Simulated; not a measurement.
**LaNb2N3: from a guess to a relaxed structure**

The task: take a trial cell of LaNb2N3 to zero force and stress.

Program: an electronic-structure code. Level of theory: DFT PBE, scalar-relativistic, plane waves, PAW. These are calculated values, not measurements.

2 further runs of the same task are left out: 1 that didn't finish, 1 set aside as unsound or not needed.

## Step 1: The starting structure

It takes space group P4/mmm (No. 123, tetragonal). Conventional cell: a = 4.610 Å, b = 4.610 Å, c = 5.372 Å, α = 90.00°, β = 90.00°, γ = 90.00°. La (site symmetry 4/mmm) is surrounded by 2 N at 1.86 Å. Nb (site symmetry 4mm) is surrounded by 1 N at 1.63 Å. N (site symmetry 4mm) is surrounded by 1 N at 1.64 Å and 1 La at 1.86 Å. Around N (site symmetry 4/mmm) lie 2 Nb at 1.63 Å.

As a file:

```
CELL_PARAMETERS angstrom
4.61042 0.00000 0.00000
0.00000 4.61042 0.00000
0.00000 0.00000 5.37193
ATOMIC_POSITIONS crystal
La 0.00000 0.00000 0.00000
Nb 0.50000 0.50000 0.69726
Nb 0.50000 0.50000 0.30274
N 0.00000 0.00000 0.65308
N 0.00000 0.00000 0.34692
N 0.50000 0.50000 0.00000
```

A structure generator made this guess: random cell by space group and Wyckoff sites (P4/mmm, No. 123). Lengths come from tabulated atomic sizes and are only a guess.

## Step 2: Probe: one point on a coarse mesh

The input, input.yaml:

```yaml
crystal:
  lattice:
    - [4.61042402, 0.0, 0.0]
    - [0.0, 4.61042402, 0.0]
    - [0.0, 0.0, 5.37192603]
  atoms:
    - { symbol: La, position: [0.0, 0.0, 0.0] }
    - { symbol: Nb, position: [0.5, 0.5, 0.6972551] }
    - { symbol: Nb, position: [0.5, 0.5, 0.3027449] }
    - { symbol: "N", position: [0.0, 0.0, 0.65307793] }
    - { symbol: "N", position: [0.0, 0.0, 0.34692207] }
    - { symbol: "N", position: [0.5, 0.5, 0.0] }
basis:
  ecutwfc: 420
kpoints:
  mp_grid: { grid: [4, 4, 4] }
hamiltonian:
  xc: pbe
scf:
  occupations: { method: gaussian, width: 0.1 }
  lower_state_search: "off"
output:
  forces: true
  stress: true
  eigenvalues: true
```

Command:

```console
dft run input.yaml --threads 1 --pin off --max-ram 2560MiB --backend cpu --events-out ev --progress --plain --runs-dir out
```

Output, cut to the lines that bear on the results:

```text
Warning: RAYON_NUM_THREADS=1 ignored (pool sized by the plan → 1); use --threads N
[...]
Pseudopotentials: kind: paw
Pseudopotential: La, paw, valence charge 11, recommended cutoff 420 eV (normal), La.paw
Pseudopotential: Nb, paw, valence charge 13, recommended cutoff 420 eV (normal), Nb.paw
Pseudopotential: N, paw, valence charge 5, recommended cutoff 420 eV (normal), N.paw
Functional definition: PBE
[...]
Crystal: 6 atoms, lattice volume = 114.186 Å³
Basis set: ecut = 420 eV, 2209 PW (Γ), exchange–correlation on 64×64×72 points (8 copies of the dense FFT grid, shifted against one another)
Bands: 32, of which v1, the nominal top of the filled ones, is band 26 counted from 1 (25 counted from 0)
Symmetry: 16 space group operations
[...]
SCF converged after 10 iterations
Free energy (F): -16493.891780 eV
[...]
E sigma→0 (E₀):  -16493.878085 eV
Entropy (-TS):   -0.027390 eV (-4.565 meV/atom)
Fermi energy:    9.853944 eV
[...]
--- Forces (eV/Å), atoms counted from 1 ---
  atom   1  La    -0.00000000     0.00000000     0.00000000
  atom   2  Nb    -0.00000000     0.00000000    -8.13048285
  atom   3  Nb    -0.00000000     0.00000000     8.13048285
  atom   4  N      0.00000000     0.00000000    -6.78677423
  atom   5  N      0.00000000     0.00000000     6.78677423
  atom   6  N      0.00000000     0.00000000     0.00000000
[...]
--- Stress (GPa, compression-positive) ---
       -9.504416       0.000000       0.000000
        0.000000      -9.504416       0.000000
        0.000000       0.000000     117.463116
  P = ⅓ Tr σ = 32.8181 GPa (328.181 kbar)
--- Band table (eV; the first three rows and the last of 18) ---
[...]
```

It took 2.6 s on 1 thread of Intel Xeon 6975P-C (Granite Rapids), shared host; peak memory 0.41 GiB.

The probe gives pressure 32.8 GPa, largest force 8.13 eV/Å, gap on this mesh none (metal). A guess like this is first relaxed loosely on the coarse mesh.

(Continued in part 2 of 3.)
